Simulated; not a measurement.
**CH₆SSi with the probe HF: a probe moved round a molecule**

A grid of calculations on CH₆SSi (SMILES CS[SiH3]) with the probe HF, to see where the energy is lowest and how it rises around there.

Computed with an electronic-structure code. Level: RKS PBE-D4/def2-SVPD.

**1. The system as given**

SMILES `CS[SiH3]`, 9 atoms, charge 0, spin multiplicity 1.

Atoms are counted from 1 here; the program's logs count them from 0.

Bond lengths: C1–S2 1.840 Å, C1–H4 1.106 Å, C1–H5 1.105 Å, C1–H6 1.106 Å, S2–Si3 2.160 Å, Si3–H7 1.499 Å, Si3–H8 1.505 Å, Si3–H9 1.505 Å. Angles: S2–C1–H4 111.3°, S2–C1–H5 106.6°, S2–C1–H6 111.3°, H4–C1–H5 108.8°, H4–C1–H6 109.9°, H5–C1–H6 108.8°, C1–S2–Si3 99.2°, S2–Si3–H7 106.0°, S2–Si3–H8 110.9°, S2–Si3–H9 111.0°, H7–Si3–H8 110.4°, H7–Si3–H9 110.4°, H8–Si3–H9 108.2°.

As a file:

```tsv
atom	x (Å)	y (Å)	z (Å)
C1	-0.6988	1.0321	-0.9007
S2	1.0344	0.4368	-0.7374
Si3	0.7581	-1.0045	0.8470
H4	-1.3798	0.2106	-1.1918
H5	-0.6975	1.7936	-1.7011
H6	-1.0525	1.5012	0.0365
H7	2.1094	-1.6013	1.1018
H8	-0.2189	-2.0730	0.4363
H9	0.2342	-0.3416	2.0924
```

This geometry comes from a loose relaxation at PBE in a small basis, which is not shown.

**2. Relaxing the molecule**

input.yaml

```yaml
crystal:
  periodic: [false, false, false]
  atoms:
    - { symbol: C, position_ang: [-0.698787, 1.032131, -0.900712] }
    - { symbol: S, position_ang: [1.034351, 0.436771, -0.737439] }
    - { symbol: Si, position_ang: [0.758101, -1.004466, 0.847002] }
    - { symbol: H, position_ang: [-1.379801, 0.210554, -1.191778] }
    - { symbol: H, position_ang: [-0.697451, 1.793564, -1.701121] }
    - { symbol: H, position_ang: [-1.052489, 1.501183, 0.036499] }
    - { symbol: H, position_ang: [2.10941, -1.601301, 1.101799] }
    - { symbol: H, position_ang: [-0.218899, -2.073017, 0.436306] }
    - { symbol: H, position_ang: [0.234164, -0.341619, 2.092443] }
basis:
  gaussian: { orbitals: def2-SVPD }
hamiltonian:
  xc: pbe
  dispersion: d4
output:
  forces: true
relax:
  f_tol: 0.003
  max_steps: 120
```

Run with:

```sh
> dft run input.yaml --threads 1 --pin off --max-ram 2560MiB --backend cpu --events-out ev --progress --plain --runs-dir out
```

Standard output:

```text
Warning: RAYON_NUM_THREADS=1 ignored (pool sized by the plan → 1); use --threads N
The last accepted step is kept in <dir> (removed where the run ends without a failure and the disk answers)
Engine: dft, aarch64-unknown-linux-gnu
Functional definition: PBE
  parameter kappa = 0.804
  parameter beta = 0.06672455060314922
  exchange = pbe_x(kappa = kappa, mu = beta*pi^2/3)
  correlation = pbe_c(beta = beta)
1051 factors; their error is unknown
mean field evaluation 1: about -19826.2589 eV, gradient 4.4e1 eV
mean field evaluation 2: about -19818.7048 eV, gradient 6.5e1 eV
mean field evaluation 4: about -19831.2057 eV, gradient 2.6e0 eV
mean field evaluation 8: about -19831.2308 eV, gradient 3.2e-2 eV
mean field evaluation 16: about -19831.2040 eV, gradient 2.4e-5 eV
mean field -19831.20400110 eV, -728.7833049675 hartree, gradient 2.4e-5 eV, S^2 0.000000; 0 other end points of the search recorded, 0 dependent functions left out
the calculation of the forces begins
reference -19831.20405377 eV, -728.7833069032 hartree; 21, 21 occupied and 98, 98 virtual orbitals, 1051 factors
relax step   1: F+E_penalty+E_count = -19831.37851166 eV  Δ(F+E_penalty+E_count) = +0.000e0 eV  max|allowed force component| = 3.777e-3 eV/Å  Δτ_max = 0.0000 Å  (26 SCF iters, accepted)
these checks for a lower state are left out or cut short: starts, cluster_reference, orbital_swaps, neighbouring_geometries, increment
1051 factors; their error is unknown
mean field -19831.20396481 eV, -728.7833036340 hartree, gradient 1.2e-5 eV, S^2 0.000000; 0 other end points of the search recorded, 0 dependent functions left out
the calculation of the forces begins
reference -19831.20401748 eV, -728.7833055695 hartree; 21, 21 occupied and 98, 98 virtual orbitals, 1051 factors
relax step   2: F+E_penalty+E_count = -19831.37851735 eV  Δ(F+E_penalty+E_count) = -5.689e-6 eV  max|allowed force component| = 1.398e-3 eV/Å  Δτ_max = 0.0018 Å  (22 SCF iters, accepted)
1051 factors; their error is unknown
mean field evaluation 32: about -19831.2307 eV, gradient 1.7e-1 eV
mean field -19831.20396481 eV, -728.7833036340 hartree, gradient 1.2e-5 eV, S^2 0.000000; 1 other end points of the search recorded, 0 dependent functions left out
the calculation of the forces begins
reference -19831.20401748 eV, -728.7833055695 hartree; 21, 21 occupied and 98, 98 virtual orbitals, 1051 factors
Total energy: -19831.37857002 eV, -728.7897202569 hartree
Atom 0 at    -0.698479     1.031595    -0.900138 Å, force     0.000518     0.000788    -0.000656 eV/Å
Atom 1 at     1.034927     0.436837    -0.738126 Å, force    -0.000365    -0.000532     0.000114 eV/Å
Atom 2 at     0.757822    -1.004061     0.846536 Å, force     0.001332    -0.000282    -0.000186 eV/Å
Atom 3 at    -1.379372     0.209725    -1.190797 Å, force    -0.000401    -0.000429     0.000154 eV/Å
Atom 4 at    -0.697684     1.793106    -1.700576 Å, force    -0.000994     0.000674    -0.000325 eV/Å
Atom 5 at    -1.051627     1.500443     0.037426 Å, force    -0.000057     0.000032     0.000694 eV/Å
Atom 6 at     2.109065    -1.601082     1.102110 Å, force     0.000289    -0.001086     0.001398 eV/Å
Atom 7 at    -0.219301    -2.072251     0.435239 Å, force     0.000125     0.000355    -0.000318 eV/Å
Atom 8 at     0.233248    -0.340513     2.091326 Å, force    -0.000447     0.000479    -0.000875 eV/Å
Dipole moment:    -0.293273     0.024564     0.052340 e Å
```

It took 9.4 s on 1 thread of Arm Neoverse V2, shared host; peak memory 0.14 GiB.

Along the way:

```tsv
step	energy from step 1 (eV)	largest force component (eV/Å)
1	0.0000	0.0038
2	0.0000	0.0014
```

Distances of close pairs at the start and the end, largest changes first:

```tsv
bond	before (Å)	after (Å)	change (Å)
Si3–H7	1.499	1.499	+0.000
C1–H5	1.105	1.105	+0.000
C1–S2	1.840	1.840	-0.000
S2–Si3	2.160	2.160	+0.000
C1–H4	1.106	1.106	+0.000
C1–H6	1.106	1.106	+0.000
Si3–H8	1.505	1.505	-0.000
Si3–H9	1.505	1.505	-0.000
```

**3. Reference run: HF, relaxed**

input.yaml

```yaml
crystal:
  periodic: [false, false, false]
  atoms:
    - { symbol: H, position_ang: [0.0, 0.0, 0.038757] }
    - { symbol: F, position_ang: [0.0, 0.0, 0.971243] }
basis:
  gaussian: { orbitals: def2-SVPD }
hamiltonian:
  xc: pbe
  dispersion: d4
output:
  forces: true
relax:
  f_tol: 0.003
  max_steps: 120
```

Run with:

```sh
> dft run input.yaml --threads 1 --pin off --max-ram 2560MiB --backend cpu --events-out ev --progress --plain --runs-dir out
```

Standard output:

```text
Warning: RAYON_NUM_THREADS=1 ignored (pool sized by the plan → 1); use --threads N
The last accepted step is kept in <dir> (removed where the run ends without a failure and the disk answers)
Engine: dft, aarch64-unknown-linux-gnu
Functional definition: PBE
  parameter kappa = 0.804
  parameter beta = 0.06672455060314922
  exchange = pbe_x(kappa = kappa, mu = beta*pi^2/3)
  correlation = pbe_c(beta = beta)
249 factors; their error is unknown
mean field evaluation 1: about -2727.1225 eV, gradient 3.3e1 eV
mean field evaluation 2: about -2721.2583 eV, gradient 7.1e1 eV
mean field evaluation 4: about -2728.7582 eV, gradient 3.0e-1 eV
mean field evaluation 8: about -2728.7484 eV, gradient 8.7e-4 eV
mean field -2728.74836113 eV, -100.2796526594 hartree, gradient 5.5e-5 eV, S^2 0.000000; 0 other end points of the search recorded, 0 dependent functions left out
the calculation of the forces begins
reference -2728.74838799 eV, -100.2796536466 hartree; 5, 5 occupied and 26, 26 virtual orbitals, 249 factors
relax step   1: F+E_penalty+E_count = -2728.75026010 eV  Δ(F+E_penalty+E_count) = +0.000e0 eV  max|allowed force component| = 6.957e-4 eV/Å  Δτ_max = 0.0000 Å  (19 SCF iters, accepted)
Total energy: -2728.75028696 eV, -100.2797234325 hartree
Atom 0 at     0.000000     0.000000     0.038757 Å, force     0.000000    -0.000000     0.000696 eV/Å
Atom 1 at     0.000000     0.000000     0.971243 Å, force    -0.000000     0.000000    -0.000696 eV/Å
Dipole moment:     0.000000    -0.000000    -0.373225 e Å
```

Wall time 0.18 s (1 thread of Arm Neoverse V2, shared host); peak memory 0.067 GiB.

**4. Plan of the scan**

The probe is moved over a plane parallel to the molecule's main plane, 3.32 Å above it (x and y are the axes of that plane, centred on the molecule).

- x of the probe's H atom: 11 values from −3.65 to 3.65 Å
- y of the probe's H atom: 9 values from −2.92 to 2.92 Å

Nothing else is relaxed (molecule and probe rigid, the probe upright with H nearest the plane). Energies count from molecule and probe far apart, each relaxed in its own basis (no counterpoise correction). Points are written as (first, second).

The probe HF moves over a plane: parallel to the molecule's main plane, 3.32 Å above it. The molecule is turned into the frame of its main axes, as the inputs below show.

Below, 3 of the grid's runs; all are launched alike.

**5. The run at (2.92 Å, −0.73 Å)**

input.yaml

```yaml
crystal:
  periodic: [false, false, false]
  atoms:
    - { symbol: C, position_ang: [1.433021, -0.500494, 0.0] }
    - { symbol: S, position_ang: [0.182301, 0.84872, 0.0] }
    - { symbol: Si, position_ang: [-1.615322, -0.348226, 0.0] }
    - { symbol: H, position_ang: [1.344577, -1.129867, 0.905338] }
    - { symbol: H, position_ang: [2.424194, -0.012461, 0.00118] }
    - { symbol: H, position_ang: [1.346226, -1.128755, -0.906263] }
    - { symbol: H, position_ang: [-2.757477, 0.622876, 0.007186] }
    - { symbol: H, position_ang: [-1.670376, -1.233132, 1.21609] }
    - { symbol: H, position_ang: [-1.678595, -1.223859, -1.222391] }
    - { symbol: H, position_ang: [2.92, -0.73, 3.32] }
    - { symbol: F, position_ang: [2.92, -0.73, 4.252486] }
basis:
  gaussian: { orbitals: def2-SVPD }
hamiltonian:
  xc: pbe
  dispersion: d4
output:
  forces: true
```

Run with:

```sh
> dft run input.yaml --threads 1 --pin off --max-ram 2560MiB --backend cpu --events-out ev --progress --plain --runs-dir out
```

Standard output:

```text
Warning: RAYON_NUM_THREADS=1 ignored (pool sized by the plan → 1); use --threads N
Engine: dft, aarch64-unknown-linux-gnu
Functional definition: PBE
  parameter kappa = 0.804
  parameter beta = 0.06672455060314922
  exchange = pbe_x(kappa = kappa, mu = beta*pi^2/3)
  correlation = pbe_c(beta = beta)
1300 factors; their error is unknown
mean field evaluation 1: about -22553.4101 eV, gradient 5.5e1 eV
mean field evaluation 2: about -22540.2045 eV, gradient 9.6e1 eV
mean field evaluation 4: about -22559.9427 eV, gradient 4.6e0 eV
mean field evaluation 8: about -22559.9506 eV, gradient 1.8e-1 eV
mean field evaluation 16: about -22559.9507 eV, gradient 1.4e-5 eV
mean field -22559.95068172 eV, -829.0628958695 hartree, gradient 1.4e-5 eV, S^2 0.000000; 0 other end points of the search recorded, 0 dependent functions left out
the calculation of the forces begins
reference -22559.95074487 eV, -829.0628981900 hartree; 26, 26 occupied and 124, 124 virtual orbitals, 1300 factors
Total energy: -22560.13087126 eV, -829.0695177128 hartree
Atom 0 at     1.433021    -0.500494     0.000000 Å, force     0.001143     0.050722    -0.004328 eV/Å
Atom 1 at     0.182301     0.848720     0.000000 Å, force     0.038709     0.008656     0.013577 eV/Å
Atom 2 at    -1.615322    -0.348226     0.000000 Å, force    -0.059064    -0.032378     0.006751 eV/Å
Atom 3 at     1.344577    -1.129867     0.905338 Å, force    -0.032965    -0.047571     0.012056 eV/Å
Atom 4 at     2.424194    -0.012461     0.001180 Å, force     0.016787     0.011551    -0.030300 eV/Å
Atom 5 at     1.346226    -1.128755    -0.906263 Å, force     0.014501    -0.017286     0.020117 eV/Å
Atom 6 at    -2.757477     0.622876     0.007186 Å, force     0.012026     0.003076    -0.001423 eV/Å
Atom 7 at    -1.670376    -1.233132     1.216090 Å, force     0.011640     0.006631    -0.002005 eV/Å
Atom 8 at    -1.678595    -1.223859    -1.222391 Å, force     0.011824     0.007263     0.000608 eV/Å
Atom 9 at     2.920000    -0.730000     3.320000 Å, force    -0.024419     0.026060     0.000445 eV/Å
Atom 10 at     2.920000    -0.730000     4.252486 Å, force     0.009818    -0.016724    -0.015499 eV/Å
Dipole moment:     0.060351    -0.263299    -0.398198 e Å
```

Run time: 4 s. Hardware: 1 thread of Arm Neoverse V2, shared host; peak memory 0.17 GiB.

That is −2.0 meV from the zero.

**6. Grid point (1.46 Å, 0.00 Å)**

input.yaml, as its differences from that of step 5:

```diff
@@ -12,4 +12,4 @@
     - { symbol: H, position_ang: [-1.678595, -1.223859, -1.222391] }
-    - { symbol: H, position_ang: [2.92, -0.73, 3.32] }
-    - { symbol: F, position_ang: [2.92, -0.73, 4.252486] }
+    - { symbol: H, position_ang: [1.46, 0.0, 3.32] }
+    - { symbol: F, position_ang: [1.46, 0.0, 4.252486] }
 basis:
```

Run with:

```sh
> dft run input.yaml --threads 1 --pin off --max-ram 2560MiB --backend cpu --events-out ev --progress --plain --runs-dir out
```

Standard output:

```text
Warning: RAYON_NUM_THREADS=1 ignored (pool sized by the plan → 1); use --threads N
Engine: dft, aarch64-unknown-linux-gnu
Functional definition: PBE
  parameter kappa = 0.804
  parameter beta = 0.06672455060314922
  exchange = pbe_x(kappa = kappa, mu = beta*pi^2/3)
  correlation = pbe_c(beta = beta)
1300 factors; their error is unknown
mean field evaluation 1: about -22553.4869 eV, gradient 5.5e1 eV
mean field evaluation 2: about -22540.4911 eV, gradient 9.5e1 eV
mean field evaluation 4: about -22559.9907 eV, gradient 4.6e0 eV
mean field evaluation 8: about -22559.9985 eV, gradient 1.7e-1 eV
mean field evaluation 16: about -22559.9985 eV, gradient 2.1e-5 eV
mean field -22559.99854530 eV, -829.0646548237 hartree, gradient 2.1e-5 eV, S^2 0.000000; 0 other end points of the search recorded, 0 dependent functions left out
the calculation of the forces begins
reference -22559.99860602 eV, -829.0646570548 hartree; 26, 26 occupied and 124, 124 virtual orbitals, 1300 factors
Total energy: -22560.18550204 eV, -829.0715253571 hartree
Atom 0 at     1.433021    -0.500494     0.000000 Å, force     0.021061     0.043721    -0.024236 eV/Å
Atom 1 at     0.182301     0.848720     0.000000 Å, force     0.050188     0.037152     0.064965 eV/Å
Atom 2 at    -1.615322    -0.348226     0.000000 Å, force    -0.104056    -0.051057     0.002586 eV/Å
Atom 3 at     1.344577    -1.129867     0.905338 Å, force    -0.004391    -0.073118    -0.018591 eV/Å
Atom 4 at     2.424194    -0.012461     0.001180 Å, force     0.012020    -0.004409    -0.014513 eV/Å
Atom 5 at     1.346226    -1.128755    -0.906263 Å, force     0.008012    -0.016389     0.040150 eV/Å
Atom 6 at    -2.757477     0.622876     0.007186 Å, force     0.016336     0.003696     0.001419 eV/Å
Atom 7 at    -1.670376    -1.233132     1.216090 Å, force     0.019122     0.010472     0.000836 eV/Å
Atom 8 at    -1.678595    -1.223859    -1.222391 Å, force     0.021751     0.013388     0.002705 eV/Å
Atom 9 at     1.460000     0.000000     3.320000 Å, force    -0.065329     0.066141    -0.062011 eV/Å
Atom 10 at     1.460000     0.000000     4.252486 Å, force     0.025285    -0.029596     0.006691 eV/Å
Dipole moment:     0.060595    -0.275587    -0.437500 e Å
```

Run time: 4.5 s. Hardware: 1 thread of Arm Neoverse V2, shared host; peak memory 0.17 GiB.

Energy on the map's scale: −57 meV.

**7. The run at (0.00 Å, 1.46 Å)**

input.yaml, as its differences from that of step 6:

```diff
@@ -12,4 +12,4 @@
     - { symbol: H, position_ang: [-1.678595, -1.223859, -1.222391] }
-    - { symbol: H, position_ang: [1.46, 0.0, 3.32] }
-    - { symbol: F, position_ang: [1.46, 0.0, 4.252486] }
+    - { symbol: H, position_ang: [0.0, 1.46, 3.32] }
+    - { symbol: F, position_ang: [0.0, 1.46, 4.252486] }
 basis:
```

Run with:

```sh
> dft run input.yaml --threads 1 --pin off --max-ram 2560MiB --backend cpu --events-out ev --progress --plain --runs-dir out
```

Standard output:

```text
Warning: RAYON_NUM_THREADS=1 ignored (pool sized by the plan → 1); use --threads N
Engine: dft, aarch64-unknown-linux-gnu
Functional definition: PBE
  parameter kappa = 0.804
  parameter beta = 0.06672455060314922
  exchange = pbe_x(kappa = kappa, mu = beta*pi^2/3)
  correlation = pbe_c(beta = beta)
1300 factors; their error is unknown
mean field evaluation 1: about -22553.5216 eV, gradient 5.5e1 eV
mean field evaluation 2: about -22540.1549 eV, gradient 9.6e1 eV
mean field evaluation 4: about -22560.0648 eV, gradient 4.7e0 eV
mean field evaluation 8: about -22560.1119 eV, gradient 3.4e-1 eV
mean field evaluation 16: about -22560.0760 eV, gradient 2.0e-4 eV
mean field -22560.07599319 eV, -829.0675009810 hartree, gradient 1.8e-5 eV, S^2 0.000000; 0 other end points of the search recorded, 0 dependent functions left out
the calculation of the forces begins
reference -22560.07605448 eV, -829.0675032334 hartree; 26, 26 occupied and 124, 124 virtual orbitals, 1300 factors
Total energy: -22560.26264470 eV, -829.0743602973 hartree
Atom 0 at     1.433021    -0.500494     0.000000 Å, force     0.042201    -0.013517     0.028774 eV/Å
Atom 1 at     0.182301     0.848720     0.000000 Å, force     0.040498     0.063105     0.129571 eV/Å
Atom 2 at    -1.615322    -0.348226     0.000000 Å, force    -0.133448    -0.085548    -0.000755 eV/Å
Atom 3 at     1.344577    -1.129867     0.905338 Å, force    -0.001757    -0.001444    -0.010759 eV/Å
Atom 4 at     2.424194    -0.012461     0.001180 Å, force    -0.000741    -0.002495    -0.001284 eV/Å
Atom 5 at     1.346226    -1.128755    -0.906263 Å, force    -0.016236     0.015193    -0.000737 eV/Å
Atom 6 at    -2.757477     0.622876     0.007186 Å, force     0.013732     0.009238     0.002782 eV/Å
Atom 7 at    -1.670376    -1.233132     1.216090 Å, force     0.018758     0.018196    -0.001662 eV/Å
Atom 8 at    -1.678595    -1.223859    -1.222391 Å, force     0.025905     0.022024     0.002750 eV/Å
Atom 9 at     0.000000     1.460000     3.320000 Å, force     0.014508    -0.018492    -0.237735 eV/Å
Atom 10 at     0.000000     1.460000     4.252486 Å, force    -0.003420    -0.006260     0.089056 eV/Å
Dipole moment:     0.101576    -0.331679    -0.466705 e Å
```

Run time: 4.3 s. Hardware: 1 thread of Arm Neoverse V2, shared host; peak memory 0.17 GiB.

On the map this point reads −134 meV.

**8. All points together**

99 points were computed. Energies in meV, from molecule and probe far apart, each relaxed in its own basis (no counterpoise correction):

```csv
"y of the probe's H atom (Å) ↓, x of the probe's H atom (Å) →",−3.65,−2.92,−2.19,−1.46,−0.73,0.00,0.73,1.46,2.19,2.92,3.65
2.92,−8,−14,−24,−40,−58,−69,−66,−50,−29,−13,−3
2.19,−12,−20,−34,−57,−86,−105,−98,−71,−40,−16,−3
1.46,−17,−27,−43,−71,−109,−134,−122,−84,−45,−17,−2
0.73,−21,−34,−51,−78,−113,−134,−119,−79,−41,−15,0
0.00,−26,−43,−62,−80,−97,−101,−85,−57,−30,−9,3
−0.73,−28,−52,−77,−88,−80,−64,−47,−32,−15,−2,6
−1.46,−25,−50,−78,−86,−65,−40,−23,−14,−3,4,8
−2.19,−18,−37,−57,−61,−44,−24,−9,−2,4,8,10
−2.92,−9,−20,−31,−32,−23,−10,−1,5,8,10,11
```

On the same grid, charge on the probe (e):

| y of the probe's H atom (Å) ↓, x of the probe's H atom (Å) → | −3.65 | −2.92 | −2.19 | −1.46 | −0.73 | 0.00 | 0.73 | 1.46 | 2.19 | 2.92 | 3.65 |
| --- | --- | --- | --- | --- | --- | --- | --- | --- | --- | --- | --- |
| 2.92 | −0.001 | −0.002 | −0.003 | −0.006 | −0.009 | −0.012 | −0.012 | −0.009 | −0.004 | −0.002 | −0.001 |
| 2.19 | −0.002 | −0.002 | −0.004 | −0.009 | −0.014 | −0.017 | −0.019 | −0.014 | −0.007 | −0.003 | −0.001 |
| 1.46 | −0.003 | −0.003 | −0.004 | −0.007 | −0.009 | −0.010 | −0.014 | −0.014 | −0.008 | −0.003 | −0.001 |
| 0.73 | −0.004 | −0.005 | −0.006 | −0.005 | −0.001 | 0.001 | −0.003 | −0.009 | −0.007 | −0.003 | −0.002 |
| 0.00 | −0.006 | −0.010 | −0.015 | −0.011 | −0.002 | 0.003 | −0.001 | −0.010 | −0.009 | −0.004 | −0.002 |
| −0.73 | −0.007 | −0.016 | −0.031 | −0.029 | −0.011 | −0.005 | −0.015 | −0.024 | −0.015 | −0.006 | −0.003 |
| −1.46 | −0.006 | −0.016 | −0.037 | −0.037 | −0.017 | −0.012 | −0.027 | −0.038 | −0.019 | −0.007 | −0.003 |
| −2.19 | −0.004 | −0.008 | −0.017 | −0.019 | −0.012 | −0.011 | −0.019 | −0.024 | −0.013 | −0.005 | −0.002 |
| −2.92 | −0.003 | −0.004 | −0.006 | −0.008 | −0.007 | −0.006 | −0.007 | −0.008 | −0.005 | −0.002 | −0.001 |

**9. Summary of results**

| quantity | value |
| --- | --- |
| lowest point | (0.00 Å, 1.46 Å), −134 meV |
| highest computed point | (3.65 Å, −2.92 Å), 145 meV above the lowest |
| charge on the probe (e) | −0.038 at (1.46 Å, −1.46 Å) to 0.003 at (0.00 Å, 0.00 Å); −0.010 at the lowest point |
| time for the whole task | 9.3 min on 1 thread, shared host |

The lowest computed point is at (0.00 Å, 1.46 Å), −134 meV from molecule and probe far apart, each relaxed in its own basis (no counterpoise correction). The grid is coarse, so the lowest point of the scanned range may lie between grid points; coordinates that were held can hide deeper minima. The highest computed point, (3.65 Å, −2.92 Å), lies 145 meV above the lowest. Near the minimum the curvatures are about 0.065 and 0.085 eV/Å² along the soft and the stiff direction. No counterpoise correction was made, so wells between separate parts tend to come out somewhat too deep.
